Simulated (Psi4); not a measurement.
**GeSiNH7 (SMILES [SiH3][NH][GeH3]) at wB97X-V/def2-SVP**

What is the vertical ionisation energy of GeSiNH7 at wB97X-V/def2-SVP? 

The calculation is run with Psi4 1.11.

### Step 1. The molecule

GeSiNH7: 10 atoms, total charge 0, spin state singlet. SMILES: `[SiH3][NH][GeH3]`. The coordinates come from a PBE0-D4/def2-TZVP relaxation.

Bond lengths: Si1–N2 1.718 Å, N2–Ge3 1.839 Å, Si1–H4 1.486 Å, Si1–H5 1.489 Å, Si1–H6 1.492 Å, N2–H7 1.009 Å, Ge3–H8 1.534 Å, Ge3–H9 1.543 Å, Ge3–H10 1.538 Å. Some angles: Si1–N2–Ge3 127.5°, Si1–N2–H7 117.0°, Ge3–N2–H7 114.2°, N2–Si1–H4 107.3°, N2–Si1–H5 110.3°, N2–Si1–H6 114.2°, N2–Ge3–H8 106.7°, N2–Ge3–H9 111.7°, N2–Ge3–H10 108.4°, H4–Si1–H5 110.0°.

### Step 2. A single-point energy at wB97X-V/def2-SVP

The input, run.py:

```python
import psi4

psi4.set_memory('1600 MB')
psi4.set_num_threads(1)
psi4.core.set_output_file('psi4.out', False)

m = psi4.geometry("""
0 1
Si    -2.16713792     0.98681498    -1.78692502
N      0.87191963     0.60301161    -0.70997011
Ge     1.92770962    -1.27707692     2.01482599
H     -3.63526615    -1.26328191    -0.96924053
H     -2.19246025     1.18523623    -4.59297935
H     -3.46859230     3.28018661    -0.78631504
H      2.19038155     1.80072002    -1.39178329
H     -0.03571582    -3.37769648     2.38559026
H      2.11630429     0.34090659     4.43254160
H      4.55008256    -2.37576368     1.40954672
units au
symmetry c1
no_reorient
no_com
""")

options = {'basis': 'def2-SVP', 'puream': True, 'e_convergence': 1e-09, 'd_convergence': 1e-08, 'scf_type': 'pk', 'dft_radial_points': 99, 'dft_spherical_points': 590}
psi4.set_options(options)

E, wfn = psi4.energy("wb97x-v", molecule=m, return_wfn=True)
print(f'wb97x-v energy: {E:.10f} Eh')
for k, v in sorted(psi4.core.scalar_variables().items()):
    print(f'{k:45s} {v:18.10f}')
```

Launch:

```bash
$ python run.py
```

psi4.out:

```text
[...]
  Running in c1 symmetry.
[...]
  Nuclear repulsion =  261.251374898150004
[...]
  Multiplicity = 1
[...]
  Nalpha       = 30
  Nbeta        = 30
[...]
    Number of basis functions: 99
[...]
   @RKS iter   1: -2423.47023988157798   -2.37119e+00   2.38769e-02 ADIIS/DIIS
[...]
   @RKS iter  12: -2424.81952923097333    0.00000e+00   2.98241e-09 DIIS
[...]
    Orbital Energies [Eh]
    ---------------------
    Doubly Occupied:
       1A   -398.535828     2A    -66.134037     3A    -49.808076
       4A    -44.333519     5A    -44.333243     6A    -44.332988
       7A    -14.399019     8A     -6.331229     9A     -5.393864
      10A     -4.506552    11A     -4.505116    12A     -4.504472
      13A     -3.748072    14A     -3.747124    15A     -3.746603
      16A     -1.335925    17A     -1.333356    18A     -1.332522
      19A     -1.330412    20A     -1.330089    21A     -0.954500
      22A     -0.684861    23A     -0.653501    24A     -0.546858
      25A     -0.477281    26A     -0.473732    27A     -0.445879
      28A     -0.438938    29A     -0.430311    30A     -0.350684
[...]
  @RKS Final Energy: -2424.81952923097333
   => Energetics <=
    Nuclear Repulsion Energy =            261.2513748981500044
    One-Electron Energy =               -3894.4827110351789088
    Two-Electron Energy =                1291.7957696778130412
    DFT Exchange-Correlation Energy =     -83.6295664409787918
    Empirical Dispersion Energy =           0.0000000000000000
    VV10 Nonlocal Energy =                  0.2456036692208871
    Total Energy =                      -2424.8195292309733304
[...]
 Multipole Moments:
 ------------------------------------------------------------------------------------
     Multipole            Electronic (a.u.)      Nuclear  (a.u.)        Total (a.u.)
 ------------------------------------------------------------------------------------
 L = 1.  Multiply by 2.5417464519 to convert [e a0] to [Debye]
 Dipole X            :        -36.5833376           36.9749482            0.3916107
 Dipole Y            :         23.3355319          -23.2396631            0.0958688
 Dipole Z            :        -34.9085017           34.9750510            0.0665493
 Magnitude           :                                                    0.4086301
[...]
```

On the terminal:

```text
wb97x-v energy: -2424.8195292310 Eh
CURRENT ENERGY                                  -2424.8195292310
CURRENT REFERENCE ENERGY                        -2424.8195292310
DD SOLVATION ENERGY                                 0.0000000000
DFT FUNCTIONAL TOTAL ENERGY                     -2424.8195292310
DFT TOTAL ENERGY                                -2424.8195292310
DFT VV10 ENERGY                                     0.2456036692
DFT XC ENERGY                                     -83.6295664410
GRID ELECTRONS ALPHA                               30.0000004488
GRID ELECTRONS BETA                                30.0000004488
GRID ELECTRONS TOTAL                               60.0000008976
NUCLEAR REPULSION ENERGY                          261.2513748982
ONE-ELECTRON ENERGY                             -3894.4827110352
PCM POLARIZATION ENERGY                             0.0000000000
PE ENERGY                                           0.0000000000
SCF ITERATION ENERGY                            -2424.8195292310
SCF ITERATIONS                                     12.0000000000
SCF TOTAL ENERGY                                -2424.8195292310
TWO-ELECTRON ENERGY                              1291.7957696778
XC GRID RADIAL POINTS                              99.0000000000
XC GRID SPHERICAL POINTS                          590.0000000000
XC GRID TOTAL POINTS                           552063.0000000000
```

Run time: 5.1 min. Hardware: 1 thread of Intel Xeon Platinum 8259CL at 2.50GHz (Skylake/Cascade Lake), shared host; peak memory 0.94 GiB.

### Step 3. The doublet cation at the same level

The input, geh7nsi.json:

```json
{
  "schema_name": "qcschema_input",
  "schema_version": 1,
  "molecule": {
    "schema_name": "qcschema_molecule",
    "schema_version": 2,
    "symbols": ["Si", "N", "Ge", "H", "H", "H", "H", "H", "H", "H"],
    "geometry": [-2.16713792, 0.98681498, -1.78692502, 0.87191963, 0.60301161, -0.70997011, 1.92770962, -1.27707692, 2.01482599, -3.63526615, -1.26328191, -0.96924053, -2.19246025, 1.18523623, -4.59297935, -3.4685923, 3.28018661, -0.78631504, 2.19038155, 1.80072002, -1.39178329, -0.03571582, -3.37769648, 2.38559026, 2.11630429, 0.34090659, 4.4325416, 4.55008256, -2.37576368, 1.40954672],
    "molecular_charge": 1,
    "molecular_multiplicity": 2,
    "fix_symmetry": "c1"
  },
  "driver": "energy",
  "model": {
    "method": "wb97x-v",
    "basis": "def2-SVP"
  },
  "keywords": {
    "reference": "uks",
    "puream": true,
    "e_convergence": 1e-09,
    "d_convergence": 1e-08,
    "scf_type": "pk",
    "dft_radial_points": 99,
    "dft_spherical_points": 590,
    "maxiter": 100
  }
}
```

Launch:

```bash
$ psi4 --qcschema geh7nsi.json -n 1 --memory 1600MB
```

stdout:

```text
[...]
  Running in c1 symmetry.
[...]
  Nuclear repulsion =  261.251374898150004
[...]
  Multiplicity = 2
[...]
  Nalpha       = 30
  Nbeta        = 29
[...]
    Number of basis functions: 99
[...]
   @UKS iter   1: -2423.18968236369710   -2.09063e+00   2.36064e-02 DIIS/ADIIS
[...]
   @UKS iter  15: -2424.47381756983896   -7.27596e-12   6.32638e-09 DIIS
[...]
   @S^2 Observed:                7.584360526E-01
[...]
    Orbital Energies [Eh]
    ---------------------
    Alpha Occupied:
       1A   -398.746796     2A    -66.346187     3A    -50.020284
       4A    -44.546319     5A    -44.544969     6A    -44.544637
       7A    -14.730387     8A     -6.542828     9A     -5.610590
      10A     -4.720885    11A     -4.715272    12A     -4.714437
      13A     -3.966211    14A     -3.962492    15A     -3.961982
      16A     -1.551129    17A     -1.545715    18A     -1.544700
      19A     -1.540013    20A     -1.539970    21A     -1.267636
      22A     -0.918819    23A     -0.908912    24A     -0.793799
      25A     -0.755524    26A     -0.731986    27A     -0.647997
      28A     -0.646723    29A     -0.630312    30A     -0.623301
    Alpha Virtual:
[...]
  @UKS Final Energy: -2424.47381756983896
   => Energetics <=
    Nuclear Repulsion Energy =            261.2513748981500044
    One-Electron Energy =               -3881.0342389446750531
    Two-Electron Energy =                1278.5431512630334510
    DFT Exchange-Correlation Energy =     -83.4770401757277796
    Empirical Dispersion Energy =           0.0000000000000000
    VV10 Nonlocal Energy =                  0.2429353893803692
    Total Energy =                      -2424.4738175698389568
[...]
 Multipole Moments:
 ------------------------------------------------------------------------------------
     Multipole            Electronic (a.u.)      Nuclear  (a.u.)        Total (a.u.)
 ------------------------------------------------------------------------------------
 L = 1.  Multiply by 2.5417464519 to convert [e a0] to [Debye]
 Dipole X            :          8.5139920           -8.6995918           -0.1855998
 Dipole Y            :         -4.5118136            5.4359043            0.9240907
 Dipole Z            :          7.8818050           -8.6967099           -0.8149050
 Magnitude           :                                                    1.2459779
[...]
```

The result, in JSON:

```text
{
 "driver": "energy",
 "model": {
  "method": "wb97x-v",
  "basis": "def2-SVP"
 },
 "success": true,
 "return_result": -2424.473817569839,
 "properties": {
  "calcinfo_nbasis": 99,
  "calcinfo_nmo": 99,
  "calcinfo_nalpha": 30,
  "calcinfo_nbeta": 29,
  "calcinfo_natom": 10,
  "nuclear_repulsion_energy": 261.25137489815,
  "return_energy": -2424.473817569839,
  "scf_one_electron_energy": -3881.034238944675,
  "scf_two_electron_energy": 1278.5431512630335,
  "scf_vv10_energy": 0.24293538938036915,
  "scf_xc_energy": -83.47704017572778,
  "scf_dipole_moment": [-0.18559983879790565, 0.9240906707271694, -0.8149049670183759],
  "scf_total_energy": -2424.473817569839,
  "scf_iterations": 15
 }
}
```

Run time: 6.8 min. Hardware: 1 thread of Intel Xeon Platinum 8259CL at 2.50GHz (Skylake/Cascade Lake), shared host; peak memory 0.94 GiB.

### Step 4. Outcome

Level: wB97X-V/def2-SVP.

| quantity | value |
| --- | --- |
| singlet GeSiNH7: total energy | -2424.81953 Eh |
| singlet GeSiNH7: dipole moment | 1.04 D |
| singlet GeSiNH7: HOMO energy | -9.54 eV |
| singlet GeSiNH7: LUMO energy | 2.50 eV |
| singlet GeSiNH7: HOMO–LUMO gap | 12.04 eV |
| doublet cation: total energy | -2424.47382 Eh |
| doublet cation: HOMO energy (highest over α and β) | -16.96 eV |
| doublet cation: LUMO energy (lowest over α and β) | -9.27 eV |
| doublet cation: ⟨S²⟩ | 0.758 |
| vertical ionisation energy (to the doublet cation) | 9.407 eV |

What this shows: The vertical ionisation energy comes to 9.41 eV (217 kcal/mol). The negative HOMO energy of the first species, 9.54 eV, lies 0.14 eV above that difference.
